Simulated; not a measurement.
# Mo3WSe8: the cost of one run

Method: DFT PBE, scalar-relativistic, plane waves, PAW.

2 further runs of the same task are left out: 1 that didn't finish, 1 set aside as unsound or not needed. Runs told in other sessions of the task aren't counted.

## (1) The system as given

The structure is hexagonal, space group P-6m2 (No. 187). Conventional cell: a = 3.321 Å, b = 3.321 Å, c = 31.441 Å, α = 90.00°, β = 90.00°, γ = 120.00°. Around Mo (site symmetry -6m2) lie 6 Se at 2.54 Å. Mo (site symmetry 3m) has 6 Se at 2.54 Å in its first shell of neighbours. W (site symmetry -6m2) has 6 Se at 2.55 Å in its first shell of neighbours. Se (site symmetry 3m) is surrounded by 3 W at 2.55 Å. Around Se (site symmetry 3m) lie 3 Mo at 2.54 Å.

Structure file:

```cif
data_structure
_symmetry_space_group_name_H-M 'P-6m2'
_symmetry_Int_Tables_number 187
_cell_length_a 3.3205
_cell_length_b 3.3205
_cell_length_c 31.4406
_cell_angle_alpha 90.000
_cell_angle_beta 90.000
_cell_angle_gamma 120.000
_cell_volume 300.22
loop_
_atom_site_label
_atom_site_type_symbol
_atom_site_symmetry_multiplicity
_atom_site_Wyckoff_symbol
_atom_site_fract_x
_atom_site_fract_y
_atom_site_fract_z
_atom_site_occupancy
Mo1 Mo 1 b 0.00000 0.00000 0.50000 1
Mo2 Mo 2 g 0.00000 0.00000 0.25049 1
W1 W 1 a 0.00000 0.00000 0.00000 1
Se1 Se 2 h 0.33333 0.66667 0.05337 1
Se2 Se 2 h 0.33333 0.66667 0.55308 1
Se3 Se 2 i 0.66667 0.33333 0.19742 1
Se4 Se 2 i 0.66667 0.33333 0.69643 1
```

It is the end of an earlier relaxation with the same method, from a generated guess; it needn't be the stable form of this composition. At a tolerance of 0.02 Å it has space group P-6m2 (No. 187); it has 25.02 Å³/atom, an uncorrected energy of -0.65 eV/atom over the elements.

## (2) Static run: bands, density of states and charges

The input, input.yaml:

```yaml
crystal:
  lattice:
    - [3.3205283994, 0.0, 0.0]
    - [-1.6602641997, 2.8756619478, 0.0]
    - [0.0, 0.0, 31.4405858161]
  atoms:
    - { symbol: Mo, position: [0.0, 0.0, 0.5] }
    - { symbol: Mo, position: [0.0, 0.0, 0.2504949758] }
    - { symbol: Mo, position: [0.0, 0.0, 0.7495050242] }
    - { symbol: W, position: [0.0, 0.0, 0.0] }
    - { symbol: Se, position: [0.3333333333, 0.6666666667, 0.0533697012] }
    - { symbol: Se, position: [0.3333333333, 0.6666666667, 0.5530765046] }
    - { symbol: Se, position: [0.6666666667, 0.3333333333, 0.1974185471] }
    - { symbol: Se, position: [0.6666666667, 0.3333333333, 0.6964284895] }
    - { symbol: Se, position: [0.6666666667, 0.3333333333, 0.3035715105] }
    - { symbol: Se, position: [0.6666666667, 0.3333333333, 0.8025814529] }
    - { symbol: Se, position: [0.3333333333, 0.6666666667, 0.9466302988] }
    - { symbol: Se, position: [0.3333333333, 0.6666666667, 0.4469234954] }
basis:
  ecutwfc: 420
kpoints:
  mp_grid: { grid: [12, 12, 1] }
  band_path:
    path:
      - [[0.0, 0.0, 0.0], [0.5, 0.0, 0.0], [0.33333333, 0.33333333, 0.0], [0.0, 0.0, 0.0], [0.0, 0.0, 0.5], [0.5, 0.0, 0.5], [0.33333333, 0.33333333, 0.5], [0.0, 0.0, 0.5]]
      - [[0.5, 0.0, 0.5], [0.5, 0.0, 0.0]]
      - [[0.33333333, 0.33333333, 0.5], [0.33333333, 0.33333333, 0.0]]
    npoints: 10
hamiltonian:
  xc: pbe
scf:
  occupations: { method: gaussian, width: 0.02 }
  n_extra_bands: 30
output:
  forces: true
  stress: true
  eigenvalues: true
  populations: true
  dos: { projected: true, de: 0.02, nscf_kmesh: { grid: [18, 18, 2] } }
  bader: false
  write_density: true
  write_potential: true
  elf: true
  volumetric_format: npy
```

Launch:

```sh
$ dft run input.yaml --threads 4 --pin off --max-ram 8192MiB --backend cpu --events-out ev --progress --plain --runs-dir out
```

Q: Estimate wall time and peak memory on 4 threads of Intel Xeon at 2.50GHz (Skylake/Cascade Lake), shared host.

About 3.6 min, with a peak of 2.4 GiB.
